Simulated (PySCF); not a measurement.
**From one method to the next for Sr2**

Starting from one script, swap the method and compare what comes out for Sr2.

The runs use PySCF 2.14.0; method and basis as typed in the scripts.

4 further runs of the same task are left out: 1 for a known fault of the program, 3 that didn't finish.

**1. The starting structure**

Sr2: 2 atoms, charge 0, spin multiplicity 1.

Bond lengths: Sr1–Sr2 3.420 Å.

**2. Base script**

Contents of input.py:

```python
from pyscf import gto, scf, mp

mol = gto.M(
    atom='Sr 0 0 0; Sr 0 0 3.42',
    basis='3-21g',
    charge=0,
    spin=0,
    verbose=4,
)
mf = scf.RHF(mol)
mf.kernel()
mp.MP2(mf, frozen=18).kernel()
mf.dip_moment()
print('orbital energies (hartree):', mf.mo_energy[..., max(0, mol.nelec[1]-3):mol.nelec[0]+3].round(4))
```

Launch:

```sh
$ OMP_NUM_THREADS=1 python input.py
```

Standard output:

```text
PySCF version 2.14.0

[INPUT] verbose = 4
[INPUT] num. atoms = 2
[INPUT] num. electrons = 76
[INPUT] charge = 0
[INPUT] spin (= nelec alpha-beta = 2S) = 0
[INPUT] symmetry False subgroup None
[INPUT] Mole.unit = angstrom
[INPUT] Symbol           X                Y                Z      unit          X                Y                Z       unit  Magmom
[INPUT]  1 Sr     0.000000000000   0.000000000000   0.000000000000 AA    0.000000000000   0.000000000000   0.000000000000 Bohr   0.0
[INPUT]  2 Sr     0.000000000000   0.000000000000   3.420000000000 AA    0.000000000000   0.000000000000   6.462863346013 Bohr   0.0

nuclear repulsion = 223.430377944
number of shells = 24
number of NR pGTOs = 132
number of NR cGTOs = 52
basis = 3-21g
ecp = {}

******** <class 'pyscf.scf.hf.RHF'> ********
method = RHF
initial guess = minao
damping factor = 0
level_shift factor = 0
DIIS = <class 'pyscf.scf.diis.CDIIS'>
diis_start_cycle = 1
diis_space = 8
diis_damp = 0
SCF conv_tol = 1e-09
SCF conv_tol_grad = None
SCF max_cycles = 50
direct_scf = True
direct_scf_tol = 1e-13
Set gradient conv threshold to 3.16228e-05
Initial guess from minao.
init E= -6226.85664723186
  HOMO = -0.122401247823553  LUMO = -0.0228364838689032  gap/eV = 2.70930
cycle= 1 E= -6234.12436541273  delta_E= -7.27  |g|= 0.0551  |ddm|= 1.34
  HOMO = -0.143384618374863  LUMO = -0.00116328057009219  gap/eV = 3.87004
cycle= 2 E= -6234.12636827883  delta_E= -0.002  |g|= 0.00868  |ddm|= 0.499
  HOMO = -0.142734621401123  LUMO = 0.000440908681892663  gap/eV = 3.89600
cycle= 3 E= -6234.12650983797  delta_E= -0.000142  |g|= 0.00242  |ddm|= 0.167
  HOMO = -0.142567801821584  LUMO = 0.000439744236147361  gap/eV = 3.89143
cycle= 4 E= -6234.12652704296  delta_E= -1.72e-05  |g|= 0.000625  |ddm|= 0.0602
  HOMO = -0.142544853161116  LUMO = 0.000303429167738597  gap/eV = 3.88710
cycle= 5 E= -6234.12652835604  delta_E= -1.31e-06  |g|= 8.82e-05  |ddm|= 0.0171
  HOMO = -0.142533514504855  LUMO = 0.000289520884362322  gap/eV = 3.88641
cycle= 6 E= -6234.12652838277  delta_E= -2.67e-08  |g|= 1.28e-05  |ddm|= 0.00596
  HOMO = -0.142529815106281  LUMO = 0.000290842265396508  gap/eV = 3.88635
cycle= 7 E= -6234.12652838326  delta_E= -4.86e-10  |g|= 7.43e-07  |ddm|= 0.00128
  HOMO = -0.142529814059108  LUMO = 0.000290773917401751  gap/eV = 3.88635
Extra cycle  E= -6234.12652838326  delta_E= -9.09e-13  |g|= 2.37e-07  |ddm|= 3.49e-05
converged SCF energy = -6234.12652838326

******** <class 'pyscf.mp.mp2.RMP2'> ********
nocc = 20, nmo = 34
frozen orbitals 18
E(RMP2) = -6234.15940614666  E_corr = -0.0328777633991084
E(SCS-RMP2) = -6234.16273195449  E_corr = -0.0362035712261685
E_corr(same-spin) = -0.00374970559934038
E_corr(oppo-spin) = -0.0291280577997681
Dipole moment(X, Y, Z, Debye): -0.00000,  0.00000,  0.00000
orbital energies (hartree): [-1.0965e+00 -2.3820e-01 -1.4250e-01  3.0000e-04  3.0000e-04  1.6500e-02]
```

Run time: 1 s. Hardware: 1 thread of Arm Neoverse V1, shared host; peak memory 0.12 GiB.

It gives: E(SCF) = -6234.126528 Eh, 7 cycles, E(MP2) − E(SCF) = -0.03288 Eh, μ = 0.00 D (of the SCF density).

No relativity is included for the heavy element. The bond length is a typed value, not an optimised one.

**3. Population analysis**

Variant 1 changes step after the SCF: mp2 → analyze.

Contents of input.py:

```python
from pyscf import gto, scf

mol = gto.M(
    atom='Sr 0 0 0; Sr 0 0 3.42',
    basis='3-21g',
    charge=0,
    spin=0,
    verbose=4,
)
mf = scf.RHF(mol)
mf.kernel()
mf.analyze()
print('orbital energies (hartree):', mf.mo_energy[..., max(0, mol.nelec[1]-3):mol.nelec[0]+3].round(4))
```

Launch:

```sh
$ OMP_NUM_THREADS=1 python input.py
```

Standard output:

```text
[... 36 set-up lines left out, the same as in an earlier log ...]
init E= -6226.85664723186
  HOMO = -0.122401247823553  LUMO = -0.0228364838689032  gap/eV = 2.70930
cycle= 1 E= -6234.12436541273  delta_E= -7.27  |g|= 0.0551  |ddm|= 1.34
  HOMO = -0.143384618374863  LUMO = -0.00116328057009219  gap/eV = 3.87004
cycle= 2 E= -6234.12636827883  delta_E= -0.002  |g|= 0.00868  |ddm|= 0.499
  HOMO = -0.142734621401123  LUMO = 0.000440908681892663  gap/eV = 3.89600
cycle= 3 E= -6234.12650983797  delta_E= -0.000142  |g|= 0.00242  |ddm|= 0.167
  HOMO = -0.142567801821584  LUMO = 0.000439744236147361  gap/eV = 3.89143
cycle= 4 E= -6234.12652704296  delta_E= -1.72e-05  |g|= 0.000625  |ddm|= 0.0602
  HOMO = -0.142544853161116  LUMO = 0.000303429167738597  gap/eV = 3.88710
cycle= 5 E= -6234.12652835604  delta_E= -1.31e-06  |g|= 8.82e-05  |ddm|= 0.0171
  HOMO = -0.142533514504855  LUMO = 0.000289520884362322  gap/eV = 3.88641
cycle= 6 E= -6234.12652838277  delta_E= -2.67e-08  |g|= 1.28e-05  |ddm|= 0.00596
  HOMO = -0.142529815106281  LUMO = 0.000290842265396508  gap/eV = 3.88635
cycle= 7 E= -6234.12652838326  delta_E= -4.86e-10  |g|= 7.43e-07  |ddm|= 0.00128
  HOMO = -0.142529814059108  LUMO = 0.000290773917401751  gap/eV = 3.88635
Extra cycle  E= -6234.12652838326  delta_E= -9.09e-13  |g|= 2.37e-07  |ddm|= 3.49e-05
converged SCF energy = -6234.12652838326
**** SCF Summaries ****
Total Energy =                       -6234.126528383260847
Nuclear Repulsion Energy =             223.430377944000014
One-electron Energy =                -9090.772120753286799
Two-electron Energy =                 2633.215214426026250
Two-electron Coulomb Energy =         2836.942521356133511
DFT Exchange-Correlation Energy =     -203.727306930107261
HOMO-LUMO gap [eV] =                     3.886346151032185
**** MO energy ****
MO #1   energy= -579.99398271915   occ= 2
MO #2   energy= -579.993899311521  occ= 2
MO #3   energy= -80.0096113640038  occ= 2
MO #4   energy= -80.0096104316798  occ= 2
MO #5   energy= -72.456140909885   occ= 2
MO #6   energy= -72.4560011234371  occ= 2
MO #7   energy= -72.456001123437   occ= 2
MO #8   energy= -72.4559801459837  occ= 2
MO #9   energy= -72.4559801459835  occ= 2
MO #10  energy= -72.4559240553161  occ= 2
MO #11  energy= -13.4353000983159  occ= 2
MO #12  energy= -13.4352836181251  occ= 2
MO #13  energy= -10.6147184096428  occ= 2
MO #14  energy= -10.6146783618101  occ= 2
MO #15  energy= -10.6143110616534  occ= 2
MO #16  energy= -10.6143110616533  occ= 2
MO #17  energy= -10.6143099749638  occ= 2
MO #18  energy= -10.6143099749638  occ= 2
MO #19  energy= -5.60846229056352  occ= 2
MO #20  energy= -5.60842840217923  occ= 2
MO #21  energy= -5.60838281953129  occ= 2
MO #22  energy= -5.60838281953128  occ= 2
MO #23  energy= -5.60838070940946  occ= 2
MO #24  energy= -5.60838070940944  occ= 2
MO #25  energy= -5.60825559693928  occ= 2
MO #26  energy= -5.60825559693928  occ= 2
MO #27  energy= -5.60825552278942  occ= 2
MO #28  energy= -5.60825552278941  occ= 2
MO #29  energy= -1.90362670755137  occ= 2
MO #30  energy= -1.90175127921437  occ= 2
MO #31  energy= -1.11279334973605  occ= 2
MO #32  energy= -1.09902316092913  occ= 2
MO #33  energy= -1.09902316092909  occ= 2
MO #34  energy= -1.09683152760571  occ= 2
MO #35  energy= -1.0968315276057   occ= 2
MO #36  energy= -1.09645649200472  occ= 2
MO #37  energy= -0.2381844317321   occ= 2
MO #38  energy= -0.142529814059108 occ= 2
MO #39  energy= 0.000290773917401751 occ= 0
MO #40  energy= 0.000290773917405641 occ= 0
MO #41  energy= 0.0164854883622572 occ= 0
MO #42  energy= 0.0373199807048237 occ= 0
MO #43  energy= 0.0373199807048636 occ= 0
MO #44  energy= 0.0622772810326622 occ= 0
MO #45  energy= 0.0720820861949791 occ= 0
MO #46  energy= 0.103590259050088  occ= 0
MO #47  energy= 0.103590259050111  occ= 0
MO #48  energy= 0.117933251503163  occ= 0
MO #49  energy= 0.121866111301219  occ= 0
MO #50  energy= 0.144456879056443  occ= 0
MO #51  energy= 0.144456879056531  occ= 0
MO #52  energy= 0.188794404183304  occ= 0
 ** Mulliken pop on meta-lowdin orthogonal AOs  **
 ** Mulliken pop  **
pop of  0 Sr 1s           2.00000
pop of  0 Sr 2s           2.00000
pop of  0 Sr 3s           1.99997
pop of  0 Sr 4s           1.99992
pop of  0 Sr 5s           1.96586
pop of  0 Sr 6s           0.01206
pop of  0 Sr 2px          2.00000
pop of  0 Sr 2py          2.00000
pop of  0 Sr 2pz          2.00000
pop of  0 Sr 3px          1.99998
pop of  0 Sr 3py          1.99998
pop of  0 Sr 3pz          1.99998
pop of  0 Sr 4px          1.99973
pop of  0 Sr 4py          1.99973
pop of  0 Sr 4pz          1.99965
pop of  0 Sr 5px          0.00018
pop of  0 Sr 5py          0.00018
pop of  0 Sr 5pz          0.01187
pop of  0 Sr 6px          0.00011
pop of  0 Sr 6py          0.00011
pop of  0 Sr 6pz          0.01070
pop of  0 Sr 3dxy         2.00000
pop of  0 Sr 3dyz         2.00000
pop of  0 Sr 3dz^2        1.99999
pop of  0 Sr 3dxz         2.00000
pop of  0 Sr 3dx2-y2      2.00000
pop of  1 Sr 1s           2.00000
pop of  1 Sr 2s           2.00000
pop of  1 Sr 3s           1.99997
pop of  1 Sr 4s           1.99992
pop of  1 Sr 5s           1.96586
pop of  1 Sr 6s           0.01206
pop of  1 Sr 2px          2.00000
pop of  1 Sr 2py          2.00000
pop of  1 Sr 2pz          2.00000
pop of  1 Sr 3px          1.99998
pop of  1 Sr 3py          1.99998
pop of  1 Sr 3pz          1.99998
pop of  1 Sr 4px          1.99973
pop of  1 Sr 4py          1.99973
pop of  1 Sr 4pz          1.99965
pop of  1 Sr 5px          0.00018
pop of  1 Sr 5py          0.00018
pop of  1 Sr 5pz          0.01187
pop of  1 Sr 6px          0.00011
pop of  1 Sr 6py          0.00011
pop of  1 Sr 6pz          0.01070
pop of  1 Sr 3dxy         2.00000
pop of  1 Sr 3dyz         2.00000
pop of  1 Sr 3dz^2        1.99999
pop of  1 Sr 3dxz         2.00000
pop of  1 Sr 3dx2-y2      2.00000
 ** Mulliken atomic charges  **
charge of    0Sr =     -0.00000
charge of    1Sr =      0.00000
Dipole moment(X, Y, Z, Debye): -0.00000,  0.00000,  0.00000
orbital energies (hartree): [-1.0965e+00 -2.3820e-01 -1.4250e-01  3.0000e-04  3.0000e-04  1.6500e-02]
```

Run time: 0.94 s. Hardware: 1 thread of Arm Neoverse V1, shared host.

Result: E(SCF) = -6234.126528 Eh (no change), 7 cycles, μ = 0.00 D.

**4. UHF**

Variant 2 changes SCF type: RHF → UHF.

Contents of input.py:

```python
from pyscf import gto, scf, mp

mol = gto.M(
    atom='Sr 0 0 0; Sr 0 0 3.42',
    basis='3-21g',
    charge=0,
    spin=0,
    verbose=4,
)
mf = scf.UHF(mol)
mf.kernel()
mp.MP2(mf, frozen=18).kernel()
mf.dip_moment()
print('orbital energies (hartree):', [e[max(0, n-3):n+3].round(4) for e, n in zip(mf.mo_energy, mol.nelec)])
```

Launch:

```sh
$ OMP_NUM_THREADS=1 python input.py
```

Standard output:

```text
[... 20 set-up lines left out, the same as in an earlier log ...]
******** <class 'pyscf.scf.uhf.UHF'> ********
method = UHF
[... 12 set-up lines left out, the same as in an earlier log ...]
number electrons alpha = 38  beta = 38
[... 1 set-up line left out, the same as in an earlier log ...]
init E= -6226.87128999122
[... the frontier-level lines of each cycle are left out ...]
cycle= 1 E= -6234.12451815296  delta_E= -7.25  |g|= 0.0384  |ddm|= 0.917
cycle= 2 E= -6234.12636952061  delta_E= -0.00185  |g|= 0.00593  |ddm|= 0.346
cycle= 3 E= -6234.12650844429  delta_E= -0.000139  |g|= 0.00175  |ddm|= 0.111
cycle= 4 E= -6234.12652700949  delta_E= -1.86e-05  |g|= 0.000442  |ddm|= 0.0417
cycle= 5 E= -6234.1265283391  delta_E= -1.33e-06  |g|= 7.07e-05  |ddm|= 0.013
cycle= 6 E= -6234.12652837655  delta_E= -3.75e-08  |g|= 2.13e-05  |ddm|= 0.00485
cycle= 7 E= -6234.12652838086  delta_E= -4.31e-09  |g|= 1.21e-05  |ddm|= 0.00148
cycle= 8 E= -6234.12652838304  delta_E= -2.18e-09  |g|= 3.92e-06  |ddm|= 0.00112
cycle= 9 E= -6234.12652838323  delta_E= -1.97e-10  |g|= 1.58e-06  |ddm|= 0.00027
Extra cycle  E= -6234.12652838325  delta_E= -1.27e-11  |g|= 1.06e-06  |ddm|= 2.84e-05
converged SCF energy = -6234.12652838325  <S^2> = 3.4005154e-10  2S+1 = 1

******** <class 'pyscf.mp.ump2.UMP2'> ********
nocc = (np.int64(20), np.int64(20)), nmo = (34, 34)
frozen orbitals 18
E(UMP2) = -6234.15940615287  E_corr = -0.0328777696252284
E(SCS-UMP2) = -6234.16273196143  E_corr = -0.036203578184665
E_corr(same-spin) = -0.0037497061910874
E_corr(oppo-spin) = -0.029128063434141
Dipole moment(X, Y, Z, Debye): -0.00000, -0.00000,  0.00000
orbital energies (hartree): [array([-1.0965e+00, -2.3820e-01, -1.4250e-01,  3.0000e-04,  3.0000e-04,
        1.6500e-02]), array([-1.0965e+00, -2.3820e-01, -1.4250e-01,  3.0000e-04,  3.0000e-04,
        1.6500e-02])]
```

Run time: 1.1 s. Hardware: 1 thread of Arm Neoverse V1, shared host.

Outcome: E(SCF) = -6234.126528 Eh (no change), 9 cycles, E(MP2) − E(SCF) = -0.03288 Eh, μ = 0.00 D (of the SCF density).

**5. Polarisability**

Variant 3 changes step after the SCF: mp2 → polarizability.

Changes to input.py since step 2:

```diff
@@ -1,2 +1,3 @@
-from pyscf import gto, scf, mp
+from pyscf import gto, scf
+from pyscf.prop.polarizability import rhf as pol
 
@@ -11,3 +12,4 @@
 mf.kernel()
-mp.MP2(mf, frozen=18).kernel()
+print('polarizability (a.u.)')
+print(pol.Polarizability(mf).polarizability().round(4))
 mf.dip_moment()
```

Launch:

```sh
$ OMP_NUM_THREADS=1 python input.py
```

Standard output (excerpt; [...] marks lines left out):

```text
[lines on the frontier levels of each cycle are left out]
[... 36 set-up lines left out, the same as in an earlier log ...]
init E= -6226.85664723186
cycle= 1 E= -6234.12436541273  delta_E= -7.27  |g|= 0.0551  |ddm|= 1.34
cycle= 2 E= -6234.12636827883  delta_E= -0.002  |g|= 0.00868  |ddm|= 0.499
cycle= 3 E= -6234.12650983797  delta_E= -0.000142  |g|= 0.00242  |ddm|= 0.167
cycle= 4 E= -6234.12652704296  delta_E= -1.72e-05  |g|= 0.000625  |ddm|= 0.0602
cycle= 5 E= -6234.12652835604  delta_E= -1.31e-06  |g|= 8.82e-05  |ddm|= 0.0171
cycle= 6 E= -6234.12652838277  delta_E= -2.67e-08  |g|= 1.28e-05  |ddm|= 0.00596
cycle= 7 E= -6234.12652838326  delta_E= -4.86e-10  |g|= 7.43e-07  |ddm|= 0.00128
Extra cycle  E= -6234.12652838326  delta_E= -9.09e-13  |g|= 2.37e-07  |ddm|= 3.49e-05
converged SCF energy = -6234.12652838326
polarizability (a.u.)
Isotropic polarizability 491.720872066
Polarizability anisotropy 420.034894672
[[351.7092   0.       0.    ]
 [  0.     351.7092  -0.    ]
 [  0.      -0.     771.7441]]
Dipole moment(X, Y, Z, Debye): -0.00000,  0.00000,  0.00000
orbital energies (hartree): [-1.0965e+00 -2.3820e-01 -1.4250e-01  3.0000e-04  3.0000e-04  1.6500e-02]
```

Run time: 1 s. Hardware: 1 thread of Arm Neoverse V1, shared host.

This run: E(SCF) = -6234.126528 Eh (no change), 7 cycles, μ = 0.00 D, α(xx, yy, zz) = 351.7, 351.7, 771.7 bohr³.

**6. MP2**

Variant 4 changes frozen orbitals: 18 → none.

Changes to input.py since step 2:

```diff
@@ -11,3 +11,3 @@
 mf.kernel()
-mp.MP2(mf, frozen=18).kernel()
+mp.MP2(mf).kernel()
 mf.dip_moment()
```

Launch:

```sh
$ OMP_NUM_THREADS=1 python input.py
```

Standard output (excerpt; [...] marks lines left out):

```text
[lines on the frontier levels of each cycle are left out]
[... 36 set-up lines left out, the same as in an earlier log ...]
init E= -6226.85664723186
cycle= 1 E= -6234.12436541273  delta_E= -7.27  |g|= 0.0551  |ddm|= 1.34
cycle= 2 E= -6234.12636827883  delta_E= -0.002  |g|= 0.00868  |ddm|= 0.499
cycle= 3 E= -6234.12650983797  delta_E= -0.000142  |g|= 0.00242  |ddm|= 0.167
cycle= 4 E= -6234.12652704296  delta_E= -1.72e-05  |g|= 0.000625  |ddm|= 0.0602
cycle= 5 E= -6234.12652835604  delta_E= -1.31e-06  |g|= 8.82e-05  |ddm|= 0.0171
cycle= 6 E= -6234.12652838277  delta_E= -2.67e-08  |g|= 1.28e-05  |ddm|= 0.00596
cycle= 7 E= -6234.12652838326  delta_E= -4.86e-10  |g|= 7.43e-07  |ddm|= 0.00128
Extra cycle  E= -6234.12652838326  delta_E= -9.09e-13  |g|= 2.37e-07  |ddm|= 3.49e-05
converged SCF energy = -6234.12652838326

******** <class 'pyscf.mp.mp2.RMP2'> ********
nocc = 38, nmo = 52
E(RMP2) = -6234.15945032434  E_corr = -0.0329219410781659
E(SCS-RMP2) = -6234.16277126359  E_corr = -0.0362428803267574
E_corr(same-spin) = -0.00376551803889421
E_corr(oppo-spin) = -0.0291564230392716
Dipole moment(X, Y, Z, Debye): -0.00000,  0.00000,  0.00000
orbital energies (hartree): [-1.0965e+00 -2.3820e-01 -1.4250e-01  3.0000e-04  3.0000e-04  1.6500e-02]
```

Wall time 0.98 s (1 thread of Arm Neoverse V1, shared host).

Result: E(SCF) = -6234.126528 Eh (no change), 7 cycles, E(MP2) − E(SCF) = -0.03292 Eh, μ = 0.00 D (of the SCF density).

(Continued in part 2 of 3.)
